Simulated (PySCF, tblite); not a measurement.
# C₄H₆BBrO: geometry, infrared bands and NMR shifts

Wanted: the infrared bands and NMR shifts of C₄H₆BBrO (`COBC#CCBr`), by calculation.

Computed with tblite 0.8.0 and PySCF 2.14.0, with density-fitted response routines of our own, on a single molecule in the gas phase. Atoms count from 0, in the outputs and in this text.

**1. The molecule as given**

13 atoms, charge 0, multiplicity 1; geometry from: force field or distance geometry start.

Bonds of the start (Å): C0–O1 1.40, O1–B2 1.48, B2–C3 1.53, C3–C4 1.21, C4–C5 1.47, C5–Br6 1.94, C0–H7 1.11, C0–H8 1.12, C0–H9 1.13, B2–H10 1.18, C5–H11 1.13, C5–H12 1.11.

**2. Geometry optimisation with GFN2-xTB**

The job: settings as JSON, then the geometry in Å.

```
{"job": {"kind": "relax", "xc": "GFN2-xTB", "basis": "xTB"}, "charge": 0, "multiplicity": 1}
C     -2.642300     0.399200    -0.631900
O     -1.722900     1.191700     0.056600
B     -0.857800     0.372100     0.937400
C      0.504500    -0.026700     0.371200
C      1.588000    -0.355500    -0.063600
C      2.887900    -0.727500    -0.630500
Br     3.737000     0.827600    -1.410300
H     -2.381100    -0.673500    -0.511200
H     -2.661200     0.664700    -1.719800
H     -3.657400     0.542500    -0.162900
H     -1.089400     0.425800     2.093400
H      3.579200    -1.113600     0.180500
H      2.711100    -1.526000    -1.387900
```

Run with:

```
> OMP_NUM_THREADS=1 python probes_run.py task.json out
```

This one command runs all jobs of the session in turn.

The log of the run:

```text
step      E/eV     max force
  0    -569.62586    2.509
  1    -569.83149    1.636
  2    -569.91198    2.822
  3    -569.95590    2.586
  4    -569.99899    0.513
  5    -570.01668    0.400
  6    -570.03410    0.446
  7    -570.04356    0.401
  8    -570.05894    0.447
  9    -570.08074    0.489
 10    -570.11694    0.855
 11    -570.16476    1.158
 12    -570.23530    1.053
 13    -570.33933    1.111
 14    -570.43073    1.068
 15    -570.52001    0.720
 16    -570.56510    0.786
 17    -570.59828    1.176
 18    -570.65697    1.017
 19    -570.69320    0.541
 20    -570.72859    0.347
 21    -570.74084    0.419
 22    -570.75723    0.322
 23    -570.76420    0.160
 24    -570.76863    0.182
 25    -570.77275    0.181
 26    -570.77772    0.200
 27    -570.78247    0.217
 28    -570.78714    0.209
 29    -570.79246    0.220
 30    -570.79870    0.312
 31    -570.80413    0.254
 32    -570.80730    0.125
 33    -570.80906    0.113
 34    -570.81091    0.160
 35    -570.81323    0.199
 36    -570.81529    0.151
 37    -570.81671    0.088
 38    -570.81783    0.101
 39    -570.81927    0.134
 40    -570.82124    0.113
 41    -570.82328    0.109
 42    -570.82496    0.135
 43    -570.82661    0.137
 44    -570.82842    0.132
 45    -570.83048    0.125
 46    -570.83263    0.132
 47    -570.83488    0.145
 48    -570.83740    0.165
 49    -570.84067    0.182
 50    -570.84483    0.225
 51    -570.84998    0.251
 52    -570.85543    0.223
 53    -570.86094    0.208
 54    -570.86483    0.287
 55    -570.86699    0.093
 56    -570.86791    0.054
 57    -570.86836    0.048
 58    -570.86865    0.040
 59    -570.86887    0.033
 60    -570.86900    0.029
 61    -570.86909    0.025
 62    -570.86915    0.016
 63    -570.86919    0.015
 64    -570.86923    0.014
 65    -570.86927    0.015
 66    -570.86930    0.015
 67    -570.86933    0.014
 68    -570.86936    0.011
 69    -570.86938    0.012
 70    -570.86941    0.019
 71    -570.86944    0.026
 72    -570.86950    0.030
 73    -570.86958    0.028
 74    -570.86966    0.029
 75    -570.86973    0.023
 76    -570.86978    0.020
 77    -570.86983    0.016
 78    -570.86986    0.011
 79    -570.86987    0.007
```

Along the way: (not every step is listed)

```tsv
step	energy from step 0 (eV)	largest force (eV/Å)
0	0.0000	2.5089
1	-0.2056	1.6355
2	-0.2861	2.8225
3	-0.3300	2.5859
4	-0.3731	0.5134
5	-0.3908	0.4000
6	-0.4082	0.4464
7	-0.4177	0.4012
8	-0.4331	0.4467
14	-0.8049	1.0679
20	-1.1027	0.3468
26	-1.1519	0.1995
32	-1.1814	0.1251
38	-1.1920	0.1007
44	-1.2026	0.1316
50	-1.2190	0.2249
56	-1.2421	0.0545
62	-1.2433	0.0164
68	-1.2435	0.0110
74	-1.2438	0.0291
75	-1.2439	0.0233
76	-1.2439	0.0195
77	-1.2440	0.0157
78	-1.2440	0.0107
79	-1.2440	0.0073
```

Close pairs (by a distance rule), those that changed most:

```tsv
bond	before (Å)	after (Å)	change (Å)
O1–B2	1.482	1.327	-0.154
C5–Br6	1.936	1.982	+0.046
C5–H11	1.133	1.091	-0.043
C0–H9	1.127	1.091	-0.036
C4–C5	1.466	1.437	-0.029
C0–H8	1.120	1.093	-0.027
C5–H12	1.115	1.091	-0.024
C0–H7	1.111	1.093	-0.018
```

The next job starts from the end point, and lists it.

**3. Vibrational analysis with GFN2-xTB**

The job: settings as JSON, then the geometry in Å.

```
{"job": {"kind": "ir", "xc": "GFN2-xTB", "basis": "xTB"}, "charge": 0, "multiplicity": 1}
C     -2.329774     0.223517    -0.682032
O     -2.076717     0.644485     0.637309
B     -0.887097     0.607590     1.225195
C      0.377166     0.094201     0.534337
C      1.357384    -0.321828    -0.032595
C      2.550931    -0.753404    -0.706815
Br     3.449632     0.785184    -1.575143
H     -1.963173    -0.792724    -0.848611
H     -1.841198     0.889998    -1.397291
H     -3.408772     0.253448    -0.840633
H     -0.846509     1.001276     2.329311
H      3.281153    -1.171695    -0.013123
H      2.332586    -1.459563    -1.508885
```

The log of the run:

```text
mode    cm-1     km/mol
  1     -88.9      0.12
  2     -18.1      3.93
  3      65.0      2.62
  4      82.8      1.30
  5     176.1      0.44
  6     228.9      8.28
  7     312.4      1.11
  8     359.4     15.46
  9     399.7      0.24
 10     531.0     12.89
 11     582.2     14.40
 12     746.4     73.51
 13     764.3     20.50
 14     860.4      1.45
 15     932.5      2.32
 16    1064.2     53.26
 17    1109.8      0.59
 18    1127.7      0.53
 19    1150.0     36.94
 20    1152.9     13.16
 21    1195.5     47.65
 22    1327.5    433.28
 23    1399.3      0.77
 24    1415.1     30.08
 25    1470.6      7.57
 26    1473.5     10.94
 27    2318.2     59.66
 28    2619.3    143.65
 29    2956.9     29.64
 30    2967.6     21.97
 31    2970.5      3.19
 32    2974.0      5.74
 33    2997.1     24.13
```

The strongest bands and the atoms that carry them (share of the mass-weighted mode):

```tsv
cm⁻¹	km/mol	atoms
746	73.5	H10 60 %, B2 34 %
1064	53.3	H10 42 %, C5 10 %, C3 10 %
1150	36.9	O1 19 %, C0 17 %, H9 16 %
1196	47.6	H12 39 %, H11 37 %, C5 20 %
1328	433.3	B2 50 %, O1 30 %
1415	30.1	H7 28 %, H8 28 %, H9 25 %
2318	59.7	C4 52 %, C3 47 %
2619	143.7	H10 92 %
```

**4. Shielding tensors: PBE0/pcSseg-1**

The job, as its differences from that of step 3:

```diff
@@ -1,2 +1,2 @@
-{"job": {"kind": "ir", "xc": "GFN2-xTB", "basis": "xTB"}, "charge": 0, "multiplicity": 1}
+{"job": {"kind": "nmr", "xc": "PBE0", "basis": "pcSseg-1"}, "charge": 0, "multiplicity": 1}
 C     -2.329774     0.223517    -0.682032
```

With the program's defaults for keys left out, this is: GIAO PBE0/pcSseg-1 NMR shielding, non-relativistic, gas phase.

The log of the run:

```text
coarse grid: 53248 points
cycle   1  E = -2829.2474335313  dE = -3.694e-01  |g| = 9.043e-01  |ddm| = 3.674e+00
cycle   2  E = -2829.1136132396  dE =  1.338e-01  |g| = 1.061e+00  |ddm| = 1.270e+00
cycle   3  E = -2829.3023586999  dE = -1.887e-01  |g| = 3.727e-01  |ddm| = 9.505e-01
cycle   4  E = -2829.3291689719  dE = -2.681e-02  |g| = 1.249e-01  |ddm| = 3.181e-01
cycle   5  E = -2829.3322890225  dE = -3.120e-03  |g| = 4.434e-02  |ddm| = 1.108e-01
cycle   6  E = -2829.3327105008  dE = -4.215e-04  |g| = 9.053e-03  |ddm| = 3.686e-02
cycle   7  E = -2829.3327298614  dE = -1.936e-05  |g| = 1.232e-03  |ddm| = 1.130e-02
cycle   8  E = -2829.3327302768  dE = -4.155e-07  |g| = 2.025e-04  |ddm| = 1.816e-03
final grid: 112560 points
cycle   9  E = -2829.3327224692  dE = -9.851e-09  |g| = 2.056e-04  |ddm| = 1.505e-03
cycle  10  E = -2829.3327224575  dE =  1.167e-08  |g| = 2.977e-04  |ddm| = 3.549e-04
cycle  11  E = -2829.3327224744  dE = -1.689e-08  |g| = 8.664e-05  |ddm| = 2.502e-04
cycle  12  E = -2829.3327224762  dE = -1.835e-09  |g| = 8.153e-06  |ddm| = 6.819e-05
cycle  13  E = -2829.3327224762  dE = -8.640e-12  |g| = 2.790e-06  |ddm| = 8.961e-06
converged SCF energy = -2829.3327224762

GIAO shielding tensors (ppm)
atom      isotropic    diamagn.    paramagn.     s11        s22        s33       span
  0 C      129.612     247.203    -117.591    103.237    105.662    179.937     76.700
  1 O      149.583     389.707    -240.124    -64.212    132.982    379.978    444.190
  2 B       66.346     198.908    -132.562     46.725     48.746    103.567     56.842
  3 C       88.124     258.068    -169.944      6.984     12.571    244.818    237.834
  4 C       73.821     270.312    -196.491    -19.836      4.224    237.076    256.912
  5 C      156.070     244.959     -88.889    135.148    154.850    178.212     43.064
  6 Br    2077.548    3122.058   -1044.510   1378.570   1802.139   3051.934   1673.364
  7 H       27.582      31.290      -3.708     24.392     26.950     31.404      7.012
  8 H       27.585      30.679      -3.094     24.323     26.550     31.882      7.558
  9 H       27.548      27.653      -0.106     23.722     26.310     32.611      8.888
 10 H       26.987      29.898      -2.911     24.397     26.977     29.587      5.189
 11 H       27.478      26.325       1.153     20.642     26.673     35.119     14.478
 12 H       27.548      27.777      -0.229     20.853     26.736     35.057     14.204
```

It took 44 s on 1 thread of Arm Neoverse N1, shared host; peak memory 0.83 GiB.

Shifts follow as δ = σ(reference) − σ, with reference shieldings (ppm) from runs at the same level and on the same kind of geometry: 1H TMS 31.72, 13C TMS 186.9, 17O H2O 336.1, 11B BF3·OEt2 100.1, 79Br HBr 2622. The references are single molecules in the gas phase, so shifts against H2O, NH3, PH3, H3PO4 or CFCl3 are not on the usual liquid scales and can be off by tens of ppm. Atoms listed in one row are averaged.

```tsv
atoms	environment	σ (ppm)	δ (ppm)	δ scaled to CDCl3
C4	alkyne carbon	73.8	113.1	108.5
C3	alkyne carbon	88.1	98.8	94.5
C0	methyl carbon bonded to O	129.6	57.3	54.0
C5	propargylic sp3 CH2 bonded to Br	156.1	30.9	13.3
H10	hydrogen on a boron bonded to C, O	26.99	4.73	–
H11, H12	hydrogen on a propargylic sp3 CH2 bonded to Br	27.51	4.20	4.07
H7, H8, H9	hydrogen on a methyl carbon bonded to O	27.57	4.15	4.01
O1	oxygen bonded to C, B	149.6	186.5	–
B2	boron bonded to C, O, H	66.3	33.7	–
Br6	bromine bonded to C	2078	544	–
```

The scaled column applies a straight-line fit of computed shieldings to shifts measured in CDCl3, with any fitted terms for Cl, Br or S neighbours (root-mean-square error 0.16 ppm for H, 1.9 ppm for C).

Charges from the same density, by scheme (e):

```tsv
atoms	Mulliken	IAO	Hirshfeld	ESP fit
C0	-0.03	-0.20	-0.03	0.03
O1	-0.46	-0.34	-0.15	-0.46
B2	0.37	0.23	0.18	0.76
C3	-0.24	-0.17	-0.12	-0.58
C4	0.01	-0.01	-0.04	0.40
C5	-0.22	-0.30	-0.03	-0.76
Br6	-0.15	-0.05	-0.05	-0.03
```

Mayer bond orders: C0–O1 0.87, O1–B2 1.28, B2–C3 1.04, C3–C4 2.48, C4–C5 1.05, C5–Br6 1.05.

**5. What came out**

| quantity | value |
| --- | --- |
| strongest single infrared mode (GFN2-xTB) | 1328 cm⁻¹, 433 km/mol |
| zero-point energy (GFN2-xTB) | 56.8 kcal/mol |
| 13C shifts against TMS (PBE0/pcSseg-1) | 113.1, 98.8, 57.3, 30.9 ppm |
| 1H shifts against TMS (PBE0/pcSseg-1, means over atoms taken as alike) | 4.73, 4.20, 4.15 ppm |
| 17O shifts against H2O (PBE0/pcSseg-1) | 186.5 ppm |
| 11B shifts against BF3·OEt2 (PBE0/pcSseg-1) | 33.7 ppm |
| 79Br shifts against HBr (PBE0/pcSseg-1) | 544 ppm |

The optimisation took 79 steps and gained 1.244 eV; among the close pairs (by a distance rule), O1–B2 changed most, from 1.482 to 1.327 Å. The lowest mode is imaginary (89i cm⁻¹), so the xTB geometry is not a minimum. The strongest single mode, at 1328 cm⁻¹, moves mainly B2 and O1. Unscaled tight-binding wavenumbers are off by several per cent, some by more. Its intensities can rank the bands wrongly. C5 stands next to heavy halogen, whose spin-orbit shielding this run leaves out, so the computed shift lies too far downfield, most of all for carbon beside Br or I. At PBE0/pcSseg-1: The widest tensor belongs to Br6: span 1673 ppm, with a paramagnetic part of -1045 ppm. Spin-orbit coupling is left out, which matters for shieldings and couplings at and beside the heavy atoms.
